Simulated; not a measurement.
# ZrHg: candidate structures, part 3 of 4

2 trial structures of ZrHg are relaxed, then compared.

DFT PBE, scalar-relativistic, plane waves, PAW.

## 7. The relaxation (candidate B)

File input.yaml:

```yaml
crystal:
  lattice:
    - [0.0, 3.4996236255, 3.4996236255]
    - [3.4996236255, 0.0, 3.4996236255]
    - [3.4996236255, 3.4996236255, 0.0]
  atoms:
    - { symbol: Zr, position: [0.5, 0.5, 0.5] }
    - { symbol: Zr, position: [0.75, 0.75, 0.75] }
    - { symbol: Hg, position: [0.0, 0.0, 0.0] }
    - { symbol: Hg, position: [0.25, 0.25, 0.25] }
basis:
  ecutwfc: 420
kpoints:
  mp_grid: { grid: [12, 12, 12] }
hamiltonian:
  xc: pbe
scf:
  occupations: { method: gaussian, width: 0.1 }
output:
  forces: true
  stress: true
  eigenvalues: true
relax:
  adjacent_minimum: "off"
  f_tol: 0.01
  max_steps: 80
  cell: { stress_tol: 0.05 }
```

Launch:

```bash
dft run input.yaml --threads 1 --pin off --max-ram 2560MiB --backend cpu --events-out ev --progress --plain --runs-dir out
```

Output:

```text
Warning: RAYON_NUM_THREADS=1 ignored (pool sized by the plan → 1); use --threads N
Engine: dft, aarch64-unknown-linux-gnu
Pseudopotentials: kind: paw
Pseudopotential: Zr, paw, valence charge 12, recommended cutoff 420 eV (normal), Zr.paw
Pseudopotential: Hg, paw, valence charge 20, recommended cutoff 420 eV (normal), Hg.paw
Functional definition: PBE
  parameter kappa = 0.804
  parameter beta = 0.06672455060314922
  exchange = pbe_x(kappa = kappa, mu = beta*pi^2/3)
  correlation = pbe_c(beta = beta)
Crystal: 4 atoms, lattice volume = 85.722 Å³
Basis set: ecut = 420 eV, 1687 PW (Γ), exchange–correlation on 72×72×72 points (8 copies of the dense FFT grid, shifted against one another)
Bands: 39, of which v1, the nominal top of the filled ones, is band 32 counted from 1 (31 counted from 0)
Symmetry: 48 space group operations
Space group: Fd-3m (ITA 227), of the structure as read, at distance tolerance 4.4e-5 Å
k-points: 72 of 1728
Non-local potential: Zr, projectors of the file, l = 0: 3, l = 1: 2, l = 2: 2, l = 3: 2
Non-local potential: Hg, projectors of the file, l = 0: 3, l = 1: 2, l = 2: 2, l = 3: 1
PAW form: soft (Blöchl's): semilocal exchange-correlation on the pseudo side does not see the compensation charge
PAW one-centre angular grid: Zr, 590 points (default); XC on 64 Gauss nodes
PAW one-centre angular grid: Hg, 590 points (default); XC on 64 Gauss nodes
Initial density: superposition of atomic densities (neutral atoms: chi_scale 0, normalization atom), corrected by the library's trained network
Initial wavefunctions: pseudopotential atomic-orbital guess
Functional: x = pbe(κ = 0.804, μ = 0.2195149727645171), c = pbe(β = 0.06672455060314922)
SCF iter   1: F=—  HF=-35993.377573 eV  |F-HF|=—  |Δ(HF+E_count)|=         —  Δρ=5.47e-3  dr2=1.56e-2  ethr=1.77e-3  ⟨swp⟩=5.2  Hψ=8882  notcnv=0
preconditioner: auto → Kerker (q_TF=auto, 2.599 Å⁻¹)  [metal: Δε(μ)=0.007 eV  Ē_g=7.712 eV  σ=0.100 eV  W_gap=0.04  n_scr=26 (ndim 8)  ℏωp=22.7 eV  f_vac=0.000  D(μ)=7.95/eV (n_scr^D=112)]
SCF iter   2: F=—  HF=-35993.379796 eV  |F-HF|=—  |Δ(HF+E_count)|=   2.22e-3  Δρ=3.45e-3  dr2=6.32e-3  ethr=2.43e-5  ⟨swp⟩=1.8  Hψ=3577  notcnv=0
SCF iter   3: F=—  HF=-35993.380382 eV  |F-HF|=—  |Δ(HF+E_count)|=   5.86e-4  Δρ=4.54e-4  dr2=1.25e-4  ethr=9.87e-6  ⟨swp⟩=2.2  Hψ=3423  notcnv=0
SCF iter   4: F=—  HF=-35993.380416 eV  |F-HF|=—  |Δ(HF+E_count)|=   3.41e-5  Δρ=8.78e-5  dr2=4.13e-6  ethr=1.95e-7  ⟨swp⟩=2.4  Hψ=4024  notcnv=0
SCF iter   5: F=—  HF=-35993.380418 eV  |F-HF|=—  |Δ(HF+E_count)|=   2.02e-6  Δρ=1.84e-5  dr2=1.58e-7  ethr=6.45e-9  ⟨swp⟩=2.5  Hψ=3901  notcnv=0
SCF iter   6: F=-35993.380418 eV  HF=-35993.380418 eV  |F-HF|=9.97e-10  |Δ(HF+E_count)|=   1.07e-7  Δρ=3.08e-6  dr2=6.01e-9  ethr=1.56e-10  ⟨swp⟩=7.1  Hψ=9825  notcnv=0
SCF 1 converged in 6 iterations: F = -35993.380418 eV  dr2 = 6.01e-9
relax step   1: F+E_penalty+E_count = -35993.38041818 eV  Δ(F+E_penalty+E_count) = +0.000e0 eV  max|allowed force component| = 4.915e-18 eV/Å  Δτ_max = 0.0000 Å  P = +3.397 GPa  Ω = 85.722 Å³  (6 SCF iters, dr2 threshold 1.00e-7 eV, accepted)
Crystal: 4 atoms, lattice volume = 92.816 Å³
Basis set: ecut = 420 eV, 1837 PW (Γ), exchange–correlation on 72×72×72 points (8 copies of the dense FFT grid, shifted against one another)
Initial density: handed on by an earlier stage of this run
Initial wavefunctions: those handed on with the density
iter 1 solved again at ethr=7.22e-4 eV; its pass at ethr=3.10e-3 eV (dr2=4.62e-1 eV) is discarded
SCF iter   1: F=—  HF=-35993.485306 eV  |F-HF|=—  |Δ(HF+E_count)|=         —  Δρ=1.29e-2  dr2=4.69e-1  ethr=7.22e-4  ⟨swp⟩=1.0  Hψ=12220  notcnv=0
preconditioner: auto → Kerker (q_TF=auto, 2.564 Å⁻¹)  [metal: Δε(μ)=0.001 eV  Ē_g=7.646 eV  σ=0.100 eV  W_gap=0.01  n_scr=26 (ndim 8)  ℏωp=21.8 eV  f_vac=0.000  D(μ)=9.68/eV (n_scr^D=136)]
SCF iter   2: F=—  HF=-35993.408580 eV  |F-HF|=—  |Δ(HF+E_count)|=   7.67e-2  Δρ=6.85e-3  dr2=1.53e-1  ethr=7.22e-4  ⟨swp⟩=1.8  Hψ=3006  notcnv=0
SCF iter   3: F=—  HF=-35993.372557 eV  |F-HF|=—  |Δ(HF+E_count)|=   3.60e-2  Δρ=1.55e-3  dr2=2.69e-3  ethr=2.40e-4  ⟨swp⟩=1.8  Hψ=3622  notcnv=0  defer=37
SCF iter   4: F=—  HF=-35993.372347 eV  |F-HF|=—  |Δ(HF+E_count)|=   2.10e-4  Δρ=2.92e-4  dr2=7.98e-5  ethr=4.20e-6  ⟨swp⟩=2.4  Hψ=4304  notcnv=0  defer=37
SCF iter   5: F=—  HF=-35993.372354 eV  |F-HF|=—  |Δ(HF+E_count)|=   7.15e-6  Δρ=8.60e-5  dr2=6.51e-6  ethr=1.25e-7  ⟨swp⟩=2.5  Hψ=4573  notcnv=0  defer=37
SCF iter   6: F=—  HF=-35993.372355 eV  |F-HF|=—  |Δ(HF+E_count)|=   6.40e-7  Δρ=2.44e-5  dr2=6.33e-7  ethr=1.02e-8  ⟨swp⟩=2.0  Hψ=3893  notcnv=0  defer=37
SCF iter   7: F=-35993.372355 eV  HF=-35993.372355 eV  |F-HF|=9.46e-10  |Δ(HF+E_count)|=   7.60e-8  Δρ=2.98e-6  dr2=8.59e-9  ethr=6.25e-10  ⟨swp⟩=8.1  Hψ=9537  notcnv=0
SCF 2 converged in 7 iterations: F = -35993.372355 eV  dr2 = 8.59e-9
relax step   2: F+E_penalty+E_count = -35993.37235454 eV  Δ(F+E_penalty+E_count) = +8.064e-3 eV  max|allowed force component| = 3.079e-17 eV/Å  Δτ_max = 0.0000 Å  P = -3.172 GPa  Ω = 92.816 Å³  energy of the carried Pulay correction = -1.757e-3 eV  (7 SCF iters, dr2 threshold 4.00e-7 eV, rejected (line search))
Crystal: 4 atoms, lattice volume = 89.134 Å³
Basis set: ecut = 420 eV, 1807 PW (Γ), exchange–correlation on 72×72×72 points (8 copies of the dense FFT grid, shifted against one another)
iter 1 solved again at ethr=1.63e-4 eV; its pass at ethr=3.10e-3 eV (dr2=1.04e-1 eV) is discarded
SCF iter   1: F=—  HF=-35993.438366 eV  |F-HF|=—  |Δ(HF+E_count)|=         —  Δρ=6.37e-3  dr2=1.05e-1  ethr=1.63e-4  ⟨swp⟩=1.0  Hψ=12825  notcnv=0
preconditioner: auto → Kerker (q_TF=auto, 2.582 Å⁻¹)  [metal: Δε(μ)=0.004 eV  Ē_g=7.300 eV  σ=0.100 eV  W_gap=0.02  n_scr=26 (ndim 8)  ℏωp=22.2 eV  f_vac=0.000  D(μ)=8.57/eV (n_scr^D=112)]
SCF iter   2: F=—  HF=-35993.421279 eV  |F-HF|=—  |Δ(HF+E_count)|=   1.71e-2  Δρ=3.38e-3  dr2=3.47e-2  ethr=1.63e-4  ⟨swp⟩=1.2  Hψ=2828  notcnv=0
SCF iter   3: F=—  HF=-35993.412887 eV  |F-HF|=—  |Δ(HF+E_count)|=   8.39e-3  Δρ=7.21e-4  dr2=7.06e-4  ethr=5.43e-5  ⟨swp⟩=2.0  Hψ=3527  notcnv=0
SCF iter   4: F=—  HF=-35993.412769 eV  |F-HF|=—  |Δ(HF+E_count)|=   1.18e-4  Δρ=1.55e-4  dr2=1.83e-5  ethr=1.10e-6  ⟨swp⟩=2.1  Hψ=4124  notcnv=0
SCF iter   5: F=—  HF=-35993.412769 eV  |F-HF|=—  |Δ(HF+E_count)|=   2.32e-7  Δρ=4.50e-5  dr2=1.68e-6  ethr=2.86e-8  ⟨swp⟩=2.1  Hψ=3990  notcnv=0
SCF iter   6: F=—  HF=-35993.412772 eV  |F-HF|=—  |Δ(HF+E_count)|=   2.95e-6  Δρ=9.07e-6  dr2=7.47e-8  ethr=2.63e-9  ⟨swp⟩=2.0  Hψ=3894  notcnv=0
SCF iter   7: F=—  HF=-35993.412772 eV  |F-HF|=—  |Δ(HF+E_count)|=   2.98e-9  Δρ=1.26e-6  dr2=1.39e-9  ethr=1.17e-10  ⟨swp⟩=2.0  Hψ=4031  notcnv=0
SCF iter   8: F=-35993.412772 eV  HF=-35993.412772 eV  |F-HF|=7.28e-12  |Δ(HF+E_count)|=  2.04e-10  Δρ=2.04e-7  dr2=2.85e-11  ethr=1.00e-12  ⟨swp⟩=6.0  Hψ=12257  notcnv=0
SCF 3 converged in 8 iterations: F = -35993.412772 eV  dr2 = 2.85e-11
relax step   3: F+E_penalty+E_count = -35993.41277222 eV  Δ(F+E_penalty+E_count) = -3.235e-2 eV  max|allowed force component| = 1.308e-17 eV/Å  Δτ_max = 0.0000 Å  P = -0.144 GPa  Ω = 89.134 Å³  energy of the carried Pulay correction = -8.628e-4 eV  (8 SCF iters, accepted)
Crystal: 4 atoms, lattice volume = 88.989 Å³
iter 1 solved again at ethr=2.42e-7 eV; its pass at ethr=3.10e-3 eV (dr2=1.55e-4 eV) is discarded
SCF iter   1: F=—  HF=-35993.412924 eV  |F-HF|=—  |Δ(HF+E_count)|=         —  Δρ=2.60e-4  dr2=1.76e-4  ethr=2.42e-7  ⟨swp⟩=2.3  Hψ=9955  notcnv=0
preconditioner: auto → Kerker (q_TF=auto, 2.582 Å⁻¹)  [metal: Δε(μ)=0.006 eV  Ē_g=7.473 eV  σ=0.100 eV  W_gap=0.04  n_scr=26 (ndim 8)  ℏωp=22.3 eV  f_vac=0.000  D(μ)=8.65/eV (n_scr^D=112)]
SCF iter   2: F=—  HF=-35993.412899 eV  |F-HF|=—  |Δ(HF+E_count)|=   2.50e-5  Δρ=1.39e-4  dr2=5.86e-5  ethr=2.42e-7  ⟨swp⟩=1.4  Hψ=2861  notcnv=0
SCF iter   3: F=—  HF=-35993.412878 eV  |F-HF|=—  |Δ(HF+E_count)|=   2.15e-5  Δρ=3.02e-5  dr2=1.13e-6  ethr=9.16e-8  ⟨swp⟩=2.0  Hψ=3538  notcnv=0
SCF iter   4: F=—  HF=-35993.412878 eV  |F-HF|=—  |Δ(HF+E_count)|=   1.03e-8  Δρ=5.72e-6  dr2=2.85e-8  ethr=1.77e-9  ⟨swp⟩=2.1  Hψ=3904  notcnv=0
iter 5 did not close the SCF: its close was put off for the readings that it lacked (scf_convergence_deferred on its scf_iter line)
SCF iter   5: F=-35993.412878 eV  HF=-35993.412878 eV  |F-HF|=2.69e-10  |Δ(HF+E_count)|=   2.26e-9  Δρ=1.55e-6  dr2=1.89e-9  ethr=4.45e-11  ⟨swp⟩=2.6  Hψ=4645  notcnv=0
SCF iter   6: F=-35993.412878 eV  HF=-35993.412878 eV  |F-HF|=5.09e-11  |Δ(HF+E_count)|=  3.06e-10  Δρ=3.58e-7  dr2=1.23e-10  ethr=2.95e-12  ⟨swp⟩=1.5  Hψ=7151  notcnv=0
SCF 4 converged in 6 iterations: F = -35993.412878 eV  dr2 = 1.23e-10
relax step   4: F+E_penalty+E_count = -35993.41287780 eV  Δ(F+E_penalty+E_count) = -1.056e-4 eV  max|allowed force component| = 9.902e-18 eV/Å  Δτ_max = 0.0000 Å  P = -0.010 GPa  Ω = 88.989 Å³  energy of the carried Pulay correction = -8.270e-4 eV  (6 SCF iters, dr2 threshold 5.22e-8 eV, accepted)
Initial wavefunctions: pseudopotential atomic-orbital guess (no wavefunctions were taken with the density)
iter 1 solved again at ethr=3.64e-8 eV; its pass at ethr=3.10e-3 eV (dr2=2.33e-5 eV) is discarded
SCF iter   1: F=—  HF=-35993.413448 eV  |F-HF|=—  |Δ(HF+E_count)|=         —  Δρ=2.73e-4  dr2=2.19e-6  ethr=3.64e-8  ⟨swp⟩=3.0  Hψ=16495  notcnv=0
preconditioner: auto → Kerker (q_TF=auto, 2.582 Å⁻¹)  [metal: Δε(μ)=0.006 eV  Ē_g=7.481 eV  σ=0.100 eV  W_gap=0.04  n_scr=26 (ndim 8)  ℏωp=22.3 eV  f_vac=0.000  D(μ)=8.66/eV (n_scr^D=112)]
SCF iter   2: F=—  HF=-35993.413622 eV  |F-HF|=—  |Δ(HF+E_count)|=   1.73e-4  Δρ=1.39e-4  dr2=5.54e-7  ethr=3.43e-9  ⟨swp⟩=1.0  Hψ=2808  notcnv=0
SCF iter   3: F=—  HF=-35993.413683 eV  |F-HF|=—  |Δ(HF+E_count)|=   6.17e-5  Δρ=5.74e-6  dr2=3.00e-9  ethr=8.65e-10  ⟨swp⟩=2.0  Hψ=5049  notcnv=0
SCF iter   4: F=—  HF=-35993.413683 eV  |F-HF|=—  |Δ(HF+E_count)|=   7.59e-8  Δρ=7.28e-7  dr2=7.42e-11  ethr=4.68e-12  ⟨swp⟩=2.0  Hψ=3814  notcnv=0
iter 5 did not close the SCF: its close was put off for the readings that it lacked (scf_convergence_deferred on its scf_iter line)
SCF iter   5: F=-35993.413683 eV  HF=-35993.413683 eV  |F-HF|=7.28e-12  |Δ(HF+E_count)|=   1.28e-9  Δρ=6.10e-8  dr2=3.78e-12  ethr=1.00e-12  ⟨swp⟩=1.0  Hψ=2808  notcnv=0
iter 6 did not close the SCF: its close was put off for the readings that it lacked (scf_convergence_deferred on its scf_iter line)
SCF iter   6: F=-35993.413683 eV  HF=-35993.413683 eV  |F-HF|=7.28e-12  |Δ(HF+E_count)|=  7.28e-12  Δρ=1.77e-8  dr2=3.30e-13  ethr=1.00e-12  ⟨swp⟩=1.0  Hψ=2808  notcnv=0
iter 7 did not close the SCF: its close was put off for the readings that it lacked (scf_convergence_deferred on its scf_iter line)
SCF iter   7: F=-35993.413683 eV  HF=-35993.413683 eV  |F-HF|=0.00e0  |Δ(HF+E_count)|=  7.28e-12  Δρ=2.56e-9  dr2=4.36e-15  ethr=1.00e-12  ⟨swp⟩=1.0  Hψ=2808  notcnv=0
iter 8 did not close the SCF: its close was put off for the readings that it lacked (scf_convergence_deferred on its scf_iter line)
SCF iter   8: F=-35993.413683 eV  HF=-35993.413683 eV  |F-HF|=0.00e0  |Δ(HF+E_count)|=    0.00e0  Δρ=6.44e-10  dr2=4.12e-16  ethr=1.00e-12  ⟨swp⟩=1.0  Hψ=2808  notcnv=0
SCF iter   9: F=-35993.413683 eV  HF=-35993.413683 eV  |F-HF|=2.18e-11  |Δ(HF+E_count)|=  7.28e-12  Δρ=1.09e-10  dr2=6.94e-18  ethr=1.00e-12  ⟨swp⟩=1.0  Hψ=5904  notcnv=0
SCF 5 converged in 9 iterations: F = -35993.413683 eV  dr2 = 6.94e-18
relax step   5: F+E_penalty+E_count = -35993.41368336 eV  Δ(F+E_penalty+E_count) = -8.056e-4 eV  max|allowed force component| = 1.232e-17 eV/Å  Δτ_max = 0.0000 Å  P = -0.013 GPa  Ω = 88.989 Å³  stress off target by 1.32e-2 GPa  SCF on the basis re-selected at this cell (its energy is not comparable with the rows above)  (9 SCF iters)
basis re-selected at this cell: Δ(F+E_penalty+E_count) = -8.056e-4 eV, ΔP = -0.003 GPa vs the last step (what re-selecting the basis moved, of the pressure what is left beyond the Pulay correction that the steps carried, after the strain that the cell walked since its last selection, with what the two solves' SCF thresholds leave and, on support functions, any second-order correction that the steps lacked; it is no measure of the basis error at this ecutwfc). This SCF's stress stands 1.32e-2 GPa from its target on what of the cell is left free (relax.cell.stress_tol is 5.00e-2 GPa) and its largest allowed force component is 1.23e-17 eV/Å (relax.f_tol is 1.00e-2 eV/Å): within both
SCF converged after 9 iterations
Free energy (F): -35993.413683 eV
Harris-Foulkes:  -35993.413683 eV  (|F-HF|=2.18e-11)
Internal energy: -35993.370403 eV  (E = F + TS)
E sigma→0 (E₀):  -35993.392043 eV
Entropy (-TS):   -0.043280 eV (-10.820 meV/atom)
Fermi energy:    15.767725 eV
--- Per-component energies (eV) ---
  E_band       = -921.311516
  E_kinetic    = 1871.717332
  E_local      = -6470.916256  (includes V_loc(G=0)·N_el)
  E_nonlocal   = 303.515950
  E_hartree    = 2660.198113
  E_xc         = -764.941557
  E_vxc        = -907.769533  (∫ρ·V_xc dr)
  E_paw        = -25793.956113  (= ΣΔE_a)
  E_vpaw       = -1038.257128  (= ΣTr[D̂ρ^β])
  E_aug_tail   = 0.001892  (compensation charges beyond the density's cutoff)
  E_ewald      = -7798.989764
  E_smearing   = -0.043280  (= −TS)
  E_closure    = -0.000000  (closes the sum)
  Σ components = -35993.413683   (vs F -35993.413683, Δ=0.00e0)
--- Forces (eV/Å), atoms counted from 1 ---
  atom   1  Zr    -0.00000000    -0.00000000     0.00000000
  atom   2  Zr     0.00000000     0.00000000    -0.00000000
  atom   3  Hg    -0.00000000     0.00000000     0.00000000
  atom   4  Hg    -0.00000000    -0.00000000    -0.00000000
  max |Σ_I F_I| component: 4.63e-18 eV/Å
--- Stress (GPa, compression-positive) ---
       -0.013185       0.000000       0.000000
        0.000000      -0.013185       0.000000
        0.000000       0.000000      -0.013185
  P = ⅓ Tr σ = -0.0132 GPa (-0.132 kbar)
--- Band table (eV; the first three rows and the last of 72) ---
  k-point 0: bands = ["-99.7925", "-99.7908", "-48.2194", "-48.2194", "-48.2194", "-48.1996", "-48.1996", "-48.1996", "-33.2421", "-33.0875", "-11.4289", "-11.4289", "-11.4289", "-11.0537", "-11.0537", "-11.0537", "7.1220", "7.6993", "7.6993", "7.9241", "7.9241", "7.9241", "8.5306", "8.5306", "8.5306", "8.9158", "8.9158", "14.7043", "14.7043", "14.7043", "15.7954", "15.7954", "16.0652", "16.3408", "16.3408", "16.3408", "19.3657", "19.3862", "19.3862"]
  k-point 1: bands = ["-99.7925", "-99.7908", "-48.2194", "-48.2194", "-48.2192", "-48.1997", "-48.1995", "-48.1995", "-33.2401", "-33.0895", "-11.4322", "-11.4322", "-11.4287", "-11.0545", "-11.0503", "-11.0503", "7.1940", "7.7140", "7.7140", "7.9074", "7.9223", "7.9223", "8.5304", "8.5304", "8.5408", "8.9156", "8.9156", "14.3765", "14.6100", "14.6100", "15.8874", "15.8874", "15.9892", "16.3122", "16.3122", "16.4122", "19.3616", "19.3616", "19.5787"]
  k-point 2: bands = ["-99.7924", "-99.7909", "-48.2197", "-48.2197", "-48.2188", "-48.2001", "-48.1992", "-48.1992", "-33.2344", "-33.0952", "-11.4408", "-11.4408", "-11.4284", "-11.0567", "-11.0415", "-11.0415", "7.3940", "7.7514", "7.7514", "7.8671", "7.9202", "7.9202", "8.5332", "8.5332", "8.5809", "8.9117", "8.9117", "13.6813", "14.4061", "14.4061", "15.4324", "15.9778", "15.9778", "16.3561", "16.3561", "16.9951", "19.2817", "19.2817", "19.9171"]
  k-point 71: bands = ["-99.7916", "-99.7916", "-48.2221", "-48.2221", "-48.2095", "-48.2095", "-48.1969", "-48.1969", "-33.1649", "-33.1649", "-11.5182", "-11.5182", "-11.2440", "-11.2440", "-10.9656", "-10.9656", "7.6815", "7.6815", "7.8585", "7.8585", "8.2108", "8.2108", "8.4185", "8.4185", "8.9803", "8.9803", "10.5271", "10.5271", "13.5564", "13.5564", "15.6493", "15.6493", "15.8846", "15.8846", "17.7566", "17.7566", "18.2435", "18.2435", "18.2898"]
--- Relaxed structure (4 steps of the walk, 3 accepted, 1 SCFs on fresh bases) ---
  F+E_penalty+E_count = -35993.41368336 eV   max|allowed force component| = 1.232e-17 eV/Å   (the final SCF, on the basis selected at the relaxed cell)
  cell:  # Å, volume = 88.9893 Å³
    - [1.6241498354854697e-34, 3.5435278895287325, 3.5435278895287325]
    - [3.5435278895287325, 2.7546855052841785e-34, 3.5435278895287325]
    - [3.5435278895287325, 3.5435278895287325, -1.3375351586350924e-34]
  atoms:
    - { symbol: Zr, position: [0.5, 0.5, 0.5] }
    - { symbol: Zr, position: [0.75, 0.75, 0.75] }
    - { symbol: Hg, position: [-7.822916507697198e-36, 1.3737968448467802e-36, 1.463032059626153e-35] }
    - { symbol: Hg, position: [0.25, 0.25, 0.25] }
```

Run time: 63 s. Hardware: 1 thread of Arm Neoverse V2, shared host; peak memory 0.49 GiB.

Relaxation path:

```csv
step,energy from step 1 (eV/cell),largest force component (eV/Å),pressure (GPa),volume (Å³)
1,0.0000,0.0000,3.40,85.72
2,0.0081,0.0000,-3.17,92.82
3,-0.0324,0.0000,-0.14,89.13
4,-0.0325,0.0000,-0.01,88.99
5,-0.0333,0.0000,-0.01,88.99
```

Step 1 is the start. Step 5 repeats the geometry before it on a plane-wave basis chosen anew for that cell, so its energy need not be comparable with the rows above. Step 2 was tried and not accepted.

Lengths and angles in the start's conventional setting:

|  | before | after | change |
| --- | --- | --- | --- |
| a (Å) | 6.999 | 7.087 | +1.3 % |
| b (Å) | 6.999 | 7.087 | +1.3 % |
| c (Å) | 6.999 | 7.087 | +1.3 % |
| volume (Å³/atom) | 21.43 | 22.25 | +3.8 % |
| shortest distance (Å) | 3.031 | 3.069 | +1.3 % |
| space group (0.01 Å) | Fd-3m | Fd-3m | same |

Forces and stress were held to the start's 48 operations: a distortion of lower symmetry was not tested.

## 8. Reference for the rattle test (candidate B)

File input.yaml:

```yaml
crystal:
  lattice:
    - [0.0, -3.5435278895, -3.5435278895]
    - [-3.5435278895, 0.0, -3.5435278895]
    - [3.5435278895, 3.5435278895, -7.0870557791]
  atoms:
    - { symbol: Zr, position: [0.25, 0.25, 0.25] }
    - { symbol: Zr, position: [0.75, 0.75, 0.75] }
    - { symbol: Zr, position: [0.875, 0.875, 0.375] }
    - { symbol: Zr, position: [0.375, 0.375, 0.875] }
    - { symbol: Hg, position: [1.0, 1.0, 0.0] }
    - { symbol: Hg, position: [0.5, 0.5, 0.5] }
    - { symbol: Hg, position: [0.625, 0.625, 0.125] }
    - { symbol: Hg, position: [0.125, 0.125, 0.625] }
basis:
  ecutwfc: 420
kpoints:
  mp_grid: { grid: [6, 6, 6] }
hamiltonian:
  xc: pbe
scf:
  occupations: { method: gaussian, width: 0.1 }
output:
  forces: true
  stress: true
  eigenvalues: true
```

Launch:

```bash
dft run input.yaml --threads 1 --pin off --max-ram 2560MiB --backend cpu --events-out ev --progress --plain --runs-dir out
```

Output (excerpt; [...] marks lines left out):

```text
[...]
SCF converged after 6 iterations
Free energy (F): -71986.819471 eV
[...]
E sigma→0 (E₀):  -71986.775923 eV
Entropy (-TS):   -0.087096 eV (-10.887 meV/atom)
Fermi energy:    15.769364 eV
[...]
--- Forces (eV/Å), atoms counted from 1 ---
  atom   1  Zr     0.01060870     0.01060870    -0.01060870
  atom   2  Zr     0.01060870     0.01060870    -0.01060870
  atom   3  Zr    -0.01060870    -0.01060870     0.01060870
[...]
  atom   5  Hg     0.00063598     0.00063598    -0.00063598
  atom   6  Hg     0.00063598     0.00063598    -0.00063598
  atom   7  Hg    -0.00063598    -0.00063598     0.00063598
  atom   8  Hg    -0.00063598    -0.00063598     0.00063598
[...]
--- Stress (GPa, compression-positive) ---
        0.015947       0.003441      -0.003441
        0.003441       0.015947      -0.003441
       -0.003441      -0.003441       0.015947
  P = ⅓ Tr σ = 0.0159 GPa (0.159 kbar)
--- Band table (eV; the first three rows and the last of 32) ---
[...]
```

Wall time 16 s (1 thread of Arm Neoverse V2, shared host); peak memory 0.62 GiB.

The cell is 2 times the relaxed one, so that distortions of longer period can show.

[end of part 3 of 4]
